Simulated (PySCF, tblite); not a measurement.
# C8H8N2Se, a complex of two parts: infrared bands, NMR shifts, interaction energy and core binding energies, part 3 of 4

tblite 0.8.0 and PySCF 2.14.0. Atoms count from 0, parts from 1.

## 7. Counterpoise and decomposition: B3LYP-D3(BJ)/def2-SVP

What the job is given:

```
{"job": {"kind": "inter", "xc": "B3LYP", "basis": "def2-SVP", "disp": "d3bj"}, "charge": 0, "multiplicity": 1, "parts": [{"atoms": "0-8", "charge": 0, "multiplicity": 1}, {"atoms": "9-18", "charge": 0, "multiplicity": 1}]}
C     -0.505527     0.602991     0.884360
C     -1.308456     0.124522    -0.179519
C     -0.718346    -0.822353    -0.950835
Se     0.996757    -1.221261    -0.375002
C      0.724861     0.037380     0.958956
H     -0.847358     1.352150     1.577400
H     -2.307030     0.486232    -0.359110
H     -1.148899    -1.322667    -1.799408
H      1.488456     0.254498     1.684095
C     -3.439432    -2.359468     0.886544
C     -3.239950    -1.555961     2.001629
N     -2.123152    -1.619025     2.709615
C     -1.201026    -2.475869     2.301205
C     -1.396808    -3.274528     1.180910
N     -2.518530    -3.218835     0.479555
H     -4.351293    -2.321725     0.306101
H     -3.984428    -0.849578     2.342493
H     -0.294387    -2.520393     2.888565
H     -0.648826    -3.977652     0.839401
```

Method: B3LYP-D3(BJ)/def2-SVP interaction energy, counterpoise and uncorrected, gas phase.

What it wrote:

```text
part 1, own basis, geometry of the cluster
coarse grid: 37944 points
cycle   1  E = -2555.9495606646  dE = -9.393e-02  |g| = 3.850e-01  |ddm| = 3.602e+00
cycle   2  E = -2555.8944877167  dE =  5.507e-02  |g| = 5.758e-01  |ddm| = 1.054e+00
cycle   3  E = -2555.9858576416  dE = -9.137e-02  |g| = 7.606e-02  |ddm| = 7.891e-01
cycle   4  E = -2555.9875831981  dE = -1.726e-03  |g| = 3.369e-02  |ddm| = 1.564e-01
cycle   5  E = -2555.9878591222  dE = -2.759e-04  |g| = 1.007e-02  |ddm| = 3.855e-02
cycle   6  E = -2555.9878894533  dE = -3.033e-05  |g| = 2.531e-03  |ddm| = 1.536e-02
cycle   7  E = -2555.9878906268  dE = -1.174e-06  |g| = 2.000e-04  |ddm| = 2.586e-03
final grid: 79400 points
cycle   8  E = -2555.9878809344  dE = -5.109e-08  |g| = 1.834e-04  |ddm| = 1.197e-03
cycle   9  E = -2555.9878809225  dE =  1.185e-08  |g| = 2.530e-04  |ddm| = 5.184e-04
cycle  10  E = -2555.9878809406  dE = -1.809e-08  |g| = 7.052e-05  |ddm| = 3.769e-04
cycle  11  E = -2555.9878809417  dE = -1.042e-09  |g| = 8.498e-06  |ddm| = 7.326e-05
cycle  12  E = -2555.9878809417  dE = -1.273e-11  |g| = 5.938e-06  |ddm| = 1.443e-05
converged SCF energy = -2555.9878809417

part 2, own basis, geometry of the cluster
coarse grid: 8952 points
cycle   1  E = -264.0565952189  dE =  1.041e+00  |g| = 2.821e-01  |ddm| = 3.668e+00
cycle   2  E = -264.0482691336  dE =  8.326e-03  |g| = 3.612e-01  |ddm| = 8.045e-01
cycle   3  E = -264.0764860635  dE = -2.822e-02  |g| = 6.507e-02  |ddm| = 3.873e-01
cycle   4  E = -264.0773625502  dE = -8.765e-04  |g| = 1.508e-02  |ddm| = 5.853e-02
cycle   5  E = -264.0774182064  dE = -5.566e-05  |g| = 4.021e-03  |ddm| = 1.840e-02
cycle   6  E = -264.0774218437  dE = -3.637e-06  |g| = 3.952e-04  |ddm| = 4.265e-03
final grid: 88304 points
cycle   7  E = -264.1210822971  dE = -2.780e-05  |g| = 3.853e-03  |ddm| = 1.916e-02
cycle   8  E = -264.1210808510  dE =  1.446e-06  |g| = 4.739e-03  |ddm| = 9.310e-03
cycle   9  E = -264.1210860066  dE = -5.156e-06  |g| = 9.691e-04  |ddm| = 4.968e-03
cycle  10  E = -264.1210862256  dE = -2.190e-07  |g| = 1.901e-04  |ddm| = 9.868e-04
cycle  11  E = -264.1210862304  dE = -4.867e-09  |g| = 1.317e-04  |ddm| = 2.799e-04
cycle  12  E = -264.1210862346  dE = -4.128e-09  |g| = 1.449e-05  |ddm| = 1.274e-04
cycle  13  E = -264.1210862346  dE = -3.985e-11  |g| = 5.889e-06  |ddm| = 1.922e-05
converged SCF energy = -264.1210862346

part 1, own basis, relaxed alone
coarse grid: 37944 points
cycle   1  E = -2555.9496548641  dE = -9.661e-02  |g| = 3.846e-01  |ddm| = 3.600e+00
cycle   2  E = -2555.8945257173  dE =  5.513e-02  |g| = 5.757e-01  |ddm| = 1.053e+00
cycle   3  E = -2555.9858883768  dE = -9.136e-02  |g| = 7.593e-02  |ddm| = 7.884e-01
cycle   4  E = -2555.9876077989  dE = -1.719e-03  |g| = 3.374e-02  |ddm| = 1.563e-01
cycle   5  E = -2555.9878846015  dE = -2.768e-04  |g| = 1.009e-02  |ddm| = 3.862e-02
cycle   6  E = -2555.9879150594  dE = -3.046e-05  |g| = 2.528e-03  |ddm| = 1.536e-02
cycle   7  E = -2555.9879162300  dE = -1.171e-06  |g| = 1.956e-04  |ddm| = 2.580e-03
final grid: 79400 points
cycle   8  E = -2555.9879174974  dE = -3.807e-08  |g| = 1.775e-04  |ddm| = 1.345e-03
cycle   9  E = -2555.9879174895  dE =  7.904e-09  |g| = 2.254e-04  |ddm| = 4.651e-04
cycle  10  E = -2555.9879175024  dE = -1.287e-08  |g| = 6.914e-05  |ddm| = 3.323e-04
cycle  11  E = -2555.9879175035  dE = -1.075e-09  |g| = 5.695e-06  |ddm| = 7.677e-05
cycle  12  E = -2555.9879175035  dE = -5.457e-12  |g| = 4.318e-06  |ddm| = 1.098e-05
converged SCF energy = -2555.9879175035

part 2, own basis, relaxed alone
coarse grid: 8952 points
cycle   1  E = -264.0571060963  dE =  1.039e+00  |g| = 2.821e-01  |ddm| = 3.668e+00
cycle   2  E = -264.0488190080  dE =  8.287e-03  |g| = 3.609e-01  |ddm| = 8.042e-01
cycle   3  E = -264.0769851599  dE = -2.817e-02  |g| = 6.521e-02  |ddm| = 3.872e-01
cycle   4  E = -264.0778655247  dE = -8.804e-04  |g| = 1.505e-02  |ddm| = 5.855e-02
cycle   5  E = -264.0779209755  dE = -5.545e-05  |g| = 4.013e-03  |ddm| = 1.837e-02
cycle   6  E = -264.0779246274  dE = -3.652e-06  |g| = 2.040e-04  |ddm| = 4.229e-03
final grid: 88304 points
cycle   7  E = -264.1210939286  dE = -3.138e-05  |g| = 3.688e-03  |ddm| = 2.441e-02
cycle   8  E = -264.1210933953  dE =  5.332e-07  |g| = 4.164e-03  |ddm| = 8.831e-03
cycle   9  E = -264.1210974328  dE = -4.037e-06  |g| = 8.067e-04  |ddm| = 4.435e-03
cycle  10  E = -264.1210975742  dE = -1.414e-07  |g| = 1.684e-04  |ddm| = 7.469e-04
cycle  11  E = -264.1210975800  dE = -5.765e-09  |g| = 3.066e-05  |ddm| = 1.376e-04
cycle  12  E = -264.1210975800  dE =  1.046e-11  |g| = 3.049e-05  |ddm| = 5.707e-05
converged SCF energy = -264.1210975800

cluster
final grid: 167704 points
cycle   1  E = -2820.1042834879  dE = -3.921e-03  |g| = 2.595e-02  |ddm| = 5.891e-01
cycle   2  E = -2820.1039771013  dE =  3.064e-04  |g| = 4.259e-02  |ddm| = 8.325e-02
cycle   3  E = -2820.1044848250  dE = -5.077e-04  |g| = 5.838e-03  |ddm| = 5.035e-02
cycle   4  E = -2820.1044930974  dE = -8.272e-06  |g| = 1.356e-03  |ddm| = 7.461e-03
cycle   5  E = -2820.1044934109  dE = -3.134e-07  |g| = 9.027e-04  |ddm| = 2.399e-03
cycle   6  E = -2820.1044936082  dE = -1.973e-07  |g| = 2.028e-04  |ddm| = 1.080e-03
cycle   7  E = -2820.1044936176  dE = -9.413e-09  |g| = 8.575e-05  |ddm| = 2.944e-04
cycle   8  E = -2820.1044936196  dE = -1.985e-09  |g| = 2.092e-05  |ddm| = 1.233e-04
cycle   9  E = -2820.1044936197  dE = -1.119e-10  |g| = 8.950e-06  |ddm| = 3.011e-05
converged SCF energy = -2820.1044936197

part 1 in the basis of the cluster
final grid: 167704 points
cycle   1  E = -2555.9894341065  dE = -1.554e-03  |g| = 4.443e-03  |ddm| = 2.649e-01
cycle   2  E = -2555.9894421510  dE = -8.045e-06  |g| = 3.763e-03  |ddm| = 1.777e-02
cycle   3  E = -2555.9894454982  dE = -3.347e-06  |g| = 1.355e-03  |ddm| = 5.483e-03
cycle   4  E = -2555.9894459257  dE = -4.274e-07  |g| = 7.577e-04  |ddm| = 2.600e-03
cycle   5  E = -2555.9894460664  dE = -1.408e-07  |g| = 1.461e-04  |ddm| = 1.048e-03
cycle   6  E = -2555.9894460717  dE = -5.229e-09  |g| = 4.867e-05  |ddm| = 1.915e-04
cycle   7  E = -2555.9894460723  dE = -6.025e-10  |g| = 1.084e-05  |ddm| = 6.023e-05
converged SCF energy = -2555.9894460723

part 2 in the basis of the cluster
final grid: 167704 points
cycle   1  E = -264.1225871730  dE = -1.500e-03  |g| = 4.444e-03  |ddm| = 4.104e-01
cycle   2  E = -264.1225954007  dE = -8.228e-06  |g| = 3.397e-03  |ddm| = 2.027e-02
cycle   3  E = -264.1225978691  dE = -2.468e-06  |g| = 1.349e-03  |ddm| = 4.776e-03
cycle   4  E = -264.1225981836  dE = -3.144e-07  |g| = 6.362e-04  |ddm| = 1.551e-03
cycle   5  E = -264.1225982760  dE = -9.242e-08  |g| = 1.064e-04  |ddm| = 6.232e-04
cycle   6  E = -264.1225982785  dE = -2.491e-09  |g| = 3.766e-05  |ddm| = 1.388e-04
cycle   7  E = -264.1225982788  dE = -3.467e-10  |g| = 4.228e-06  |ddm| = 4.070e-05
converged SCF energy = -264.1225982788

Interaction energy (kcal/mol)
  counterpoise       -3.212
  uncorrected        -5.143
  dispersion part    -7.950
  deformation         0.031
  binding            -3.181

Decomposition of the uncorrected value (kcal/mol)
  electrostatic      -2.893
  Pauli               8.293
  orbital            -2.593
  dispersion         -7.950

Charge of each part in the cluster: 0.002 -0.002
```

Run time: 1.8 min. Hardware: 1 thread of Arm Neoverse N1, shared host; peak memory 0.62 GiB.

Counterpoise interaction energy: -3.21 kcal/mol.

## 8. Shielding tensors: LDA/cc-pVDZ in dimethylsulfoxide

Same as in step 7 but for these lines:

```diff
@@ -1,2 +1,2 @@
-{"job": {"kind": "inter", "xc": "B3LYP", "basis": "def2-SVP", "disp": "d3bj"}, "charge": 0, "multiplicity": 1, "parts": [{"atoms": "0-8", "charge": 0, "multiplicity": 1}, {"atoms": "9-18", "charge": 0, "multiplicity": 1}]}
+{"job": {"kind": "nmr", "xc": "LDA", "basis": "cc-pVDZ", "pop": true, "solvent": "dimethylsulfoxide"}, "charge": 0, "multiplicity": 1, "parts": [{"atoms": "0-8", "charge": 0, "multiplicity": 1}, {"atoms": "9-18", "charge": 0, "multiplicity": 1}]}
 C     -0.505527     0.602991     0.884360
```

Method: GIAO LDA/cc-pVDZ NMR shielding, non-relativistic, IEF-PCM dimethylsulfoxide.

What it wrote:

```text
coarse grid: 78792 points
cycle   1  E = -2813.4491939796  dE =  8.435e-01  |g| = 5.861e-01  |ddm| = 9.276e+00
cycle   2  E = -2813.2592849284  dE =  1.899e-01  |g| = 9.953e-01  |ddm| = 2.963e+00
cycle   3  E = -2813.5405264085  dE = -2.812e-01  |g| = 1.457e-01  |ddm| = 1.906e+00
cycle   4  E = -2813.5463279050  dE = -5.801e-03  |g| = 6.095e-02  |ddm| = 3.953e-01
cycle   5  E = -2813.5471609738  dE = -8.331e-04  |g| = 2.579e-02  |ddm| = 1.161e-01
cycle   6  E = -2813.5473258349  dE = -1.649e-04  |g| = 7.267e-03  |ddm| = 4.806e-02
cycle   7  E = -2813.5473373573  dE = -1.152e-05  |g| = 2.539e-03  |ddm| = 1.323e-02
cycle   8  E = -2813.5473388646  dE = -1.507e-06  |g| = 5.891e-04  |ddm| = 4.070e-03
final grid: 167704 points
cycle   9  E = -2813.5472937486  dE =  2.685e-07  |g| = 1.356e-03  |ddm| = 4.827e-03
cycle  10  E = -2813.5472913487  dE =  2.400e-06  |g| = 3.375e-03  |ddm| = 6.606e-03
cycle  11  E = -2813.5472942037  dE = -2.855e-06  |g| = 2.212e-04  |ddm| = 4.672e-03
cycle  12  E = -2813.5472942164  dE = -1.274e-08  |g| = 4.452e-05  |ddm| = 4.134e-04
cycle  13  E = -2813.5472942169  dE = -5.107e-10  |g| = 7.493e-06  |ddm| = 7.406e-05
converged SCF energy = -2813.5472942169

GIAO shielding tensors (ppm)
atom      isotropic    diamagn.    paramagn.     s11        s22        s33       span
  0 C       66.576     260.298    -193.721    -10.081     47.930    161.880    171.961
  1 C       67.502     261.569    -194.068     -5.690     44.832    163.364    169.054
  2 C       58.170     266.745    -208.574    -24.502     44.266    154.746    179.248
  3 Se    1295.130    3005.039   -1709.909   1025.391   1416.614   1443.386    417.995
  4 C       61.580     264.731    -203.151    -22.231     54.759    152.210    174.441
  5 H       24.219      35.730     -11.511     21.579     24.396     26.684      5.105
  6 H       24.843      37.424     -12.582     23.043     24.612     26.873      3.830
  7 H       24.113      37.059     -12.946     20.997     24.189     27.154      6.157
  8 H       23.680      35.285     -11.605     20.783     22.913     27.344      6.561
  9 C       51.172     257.593    -206.421    -48.411     40.760    161.167    209.579
 10 C       50.896     257.540    -206.643    -48.327     39.644    161.372    209.699
 11 N      -68.152     328.722    -396.873   -374.495   -153.126    323.167    697.662
 12 C       48.292     259.116    -210.823    -51.003     31.654    164.227    215.230
 13 C       46.393     259.852    -213.459    -53.578     29.103    163.653    217.231
 14 N      -64.118     331.209    -395.327   -367.451   -146.887    321.985    689.436
 15 H       22.602      27.668      -5.066     19.284     22.521     26.002      6.718
 16 H       22.629      28.780      -6.151     19.388     22.488     26.010      6.622
 17 H       23.168      32.605      -9.436     19.341     24.020     26.144      6.804
 18 H       22.787      31.938      -9.151     19.232     23.126     26.002      6.770

== part 1 alone, relaxed ==
coarse grid: 37944 points
cycle   1  E = -2551.4347626853  dE = -1.287e-01  |g| = 4.919e-01  |ddm| = 6.433e+00
cycle   2  E = -2551.2761336277  dE =  1.586e-01  |g| = 8.725e-01  |ddm| = 2.458e+00
cycle   3  E = -2551.5017193417  dE = -2.256e-01  |g| = 8.989e-02  |ddm| = 1.641e+00
cycle   4  E = -2551.5039068147  dE = -2.187e-03  |g| = 4.731e-02  |ddm| = 2.910e-01
cycle   5  E = -2551.5044290280  dE = -5.222e-04  |g| = 1.754e-02  |ddm| = 8.412e-02
cycle   6  E = -2551.5045113561  dE = -8.233e-05  |g| = 3.282e-03  |ddm| = 3.862e-02
cycle   7  E = -2551.5045140010  dE = -2.645e-06  |g| = 4.239e-04  |ddm| = 6.854e-03
final grid: 79400 points
cycle   8  E = -2551.5044878996  dE =  9.681e-08  |g| = 7.586e-04  |ddm| = 3.329e-03
cycle   9  E = -2551.5044873342  dE =  5.654e-07  |g| = 1.534e-03  |ddm| = 5.119e-03
cycle  10  E = -2551.5044880809  dE = -7.467e-07  |g| = 1.503e-04  |ddm| = 3.295e-03
cycle  11  E = -2551.5044880866  dE = -5.720e-09  |g| = 3.617e-05  |ddm| = 2.853e-04
cycle  12  E = -2551.5044880870  dE = -3.465e-10  |g| = 8.326e-06  |ddm| = 6.030e-05
converged SCF energy = -2551.5044880870

GIAO shielding tensors (ppm)
atom      isotropic    diamagn.    paramagn.     s11        s22        s33       span
  0 C       68.958     252.284    -183.326     -4.053     52.614    158.314    162.368
  1 C       68.953     252.285    -183.332     -4.072     52.624    158.307    162.379
  2 C       60.067     257.589    -197.522    -23.015     53.247    149.969    172.984
  3 Se    1284.758    2997.841   -1713.083   1027.298   1384.511   1442.464    415.167
  4 C       60.088     257.587    -197.499    -23.005     53.270    149.998    173.003
  5 H       23.818      29.834      -6.016     20.759     23.650     27.045      6.286
  6 H       23.816      29.831      -6.016     20.758     23.648     27.042      6.284
  7 H       23.425      30.096      -6.671     20.495     22.313     27.468      6.973
  8 H       23.425      30.096      -6.671     20.495     22.312     27.468      6.973

== part 2 alone, relaxed ==
coarse grid: 8952 points
cycle   1  E = -261.9948798458  dE =  9.379e-01  |g| = 3.092e-01  |ddm| = 6.685e+00
cycle   2  E = -261.9868368354  dE =  8.043e-03  |g| = 3.739e-01  |ddm| = 1.535e+00
cycle   3  E = -262.0196091328  dE = -3.277e-02  |g| = 1.044e-01  |ddm| = 7.577e-01
cycle   4  E = -262.0217994858  dE = -2.190e-03  |g| = 3.024e-02  |ddm| = 1.621e-01
cycle   5  E = -262.0220048389  dE = -2.054e-04  |g| = 3.950e-03  |ddm| = 4.491e-02
cycle   6  E = -262.0220083097  dE = -3.471e-06  |g| = 2.116e-04  |ddm| = 4.798e-03
final grid: 88304 points
cycle   7  E = -262.0368072056  dE = -2.689e-05  |g| = 2.886e-03  |ddm| = 4.298e-02
cycle   8  E = -262.0368055172  dE =  1.688e-06  |g| = 4.022e-03  |ddm| = 1.166e-02
cycle   9  E = -262.0368090798  dE = -3.563e-06  |g| = 9.726e-04  |ddm| = 6.720e-03
cycle  10  E = -262.0368092836  dE = -2.037e-07  |g| = 1.931e-04  |ddm| = 1.453e-03
cycle  11  E = -262.0368092923  dE = -8.735e-09  |g| = 3.942e-05  |ddm| = 3.560e-04
cycle  12  E = -262.0368092926  dE = -2.854e-10  |g| = 2.004e-05  |ddm| = 7.474e-05
converged SCF energy = -262.0368092926

GIAO shielding tensors (ppm)
atom      isotropic    diamagn.    paramagn.     s11        s22        s33       span
  0 C       49.685     259.283    -209.598    -50.357     40.034    159.380    209.737
  1 C       49.668     259.287    -209.619    -50.393     40.021    159.377    209.770
  2 N      -68.139     329.962    -398.100   -373.570   -151.040    320.195    693.765
  3 C       49.686     259.280    -209.594    -50.343     40.015    159.387    209.730
  4 C       49.673     259.288    -209.615    -50.393     40.038    159.374    209.767
  5 N      -68.164     329.960    -398.124   -373.676   -151.035    320.218    693.894
  6 H       22.322      30.476      -8.154     19.443     21.247     26.276      6.833
  7 H       22.320      30.474      -8.154     19.443     21.244     26.273      6.830
  8 H       22.322      30.476      -8.153     19.443     21.248     26.276      6.833
  9 H       22.319      30.475      -8.156     19.442     21.244     26.272      6.830
```

It took 69 s on 1 thread of Arm Neoverse N1, shared host; peak memory 1.1 GiB.

In short: σ C13 46.4, C12 48.3, C10 50.9, C9 51.2, H15 22.60, H16 22.63 ppm.

[end of part 3 of 4]
